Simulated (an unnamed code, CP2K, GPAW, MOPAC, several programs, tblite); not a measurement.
## What each method gives for MgGeAs2 (ordering on zincblende)

MgGeAs2 as one 4-atom ordering (R3m) on the zincblende lattice, relaxed with r2SCAN in the unnamed code, was computed with several methods. Space group R3m (No. 160), trigonal; a = 4.136 Å, c = 20.426 Å in the conventional setting, 25.21 Å³ an atom. Around Mg lie 4 As at 2.50–2.71 Å; around Ge lie 4 As at 2.34–2.59 Å; around As lie 1 Ge at 2.34 Å and 3 Mg at 2.50 Å; around As lie 3 Ge at 2.59 Å and 1 Mg at 2.71 Å. The calculation is spin-unpolarised, and the structure need not be a phase that has been made.

```
CELL_PARAMETERS angstrom
2.06791 1.19391 6.80862
-2.06791 1.19391 6.80862
0.00000 -2.38781 6.80862
ATOMIC_POSITIONS crystal
Mg 0.00695 0.00695 0.00695
Ge 0.49169 0.49169 0.49169
As 0.37724 0.37724 0.37724
As 0.87412 0.87412 0.87412
```

Gaps and times are for a single point on this cell; volume and bulk modulus come from each method's own relaxation or energy curve at fixed shape, which is too stiff where a cell has free coordinates or axes. Times are rough, from shared hosts (Intel Xeon Platinum 8488C), and each method has its own mesh and cell size. A double dagger marks a value from a curve with shape and coordinates held. PM7 (MOPAC) and PM6 (MOPAC): levels, charges or heat of formation failed a check of plausibility, so no values are given. PM6 (MOPAC), PM7 (MOPAC), GFN1-xTB (tblite) treat a cluster of cells at its zone centre, which samples few k points: where these miss a band edge, the gap comes out too large for that reason alone. Gaps from k meshes are read at a limited set of points (mesh, symmetry points, PBE's band edges), so each method's own least gap may be somewhat smaller. xTB and the PM methods were fitted mostly to molecules, and can miss a solid's gap by electronvolts. Minimal bases can be far off for gaps. d marks a direct gap, i an indirect one (no mark: not told apart), a dash a value that wasn't computed or didn't pass its checks.

| method | kind | gap (eV) | own volume (Å³/atom) | bulk modulus (GPa) | atoms computed | processor time |
| --- | --- | --- | --- | --- | --- | --- |
| light PBE (260 eV and a coarse mesh) | light plane-wave | overlap 0.18 | – | – | 4 | 2.3 s |
| PBE | semilocal | overlap 0.21 | 26.06 | 49‡ | 4 | 14 s |
| PBE/single zeta (GPAW) | small basis | overlap 0.23 | – | – | 4 | – |
| r2SCAN | semilocal | overlap 0.19 | 25.21 | 57‡ | 4 | 32 s |
| GFN1-xTB (tblite) | tight binding | 0 | – | – | 108 | – |
| PM7 (MOPAC) | semi-empirical | – | – | – | 108 | – |
| PBE/SZV (CP2K) | small basis | overlap 0.15 | 26.14‡ | 53‡ | 4 | – |
| PBE/DZVP (CP2K) | small basis | overlap 0.21 | 26.75‡ | 47‡ | 4 | – |
| PM6 (MOPAC) | semi-empirical | – | – | – | 108 | – |

Volumes against r2SCAN's: PBE +3.4 %.

Runs without a result: GFN2-xTB (tblite) (single point, out of time).

With PBE and r2SCAN the bands overlap or touch, or nearly. Semilocal functionals can close a real gap, so this doesn't show a metal; small gaps of other methods may in turn close between the points read or with spin-orbit coupling, and the solid may be a semimetal.

The runs are scalar-relativistic, without spin-orbit coupling.
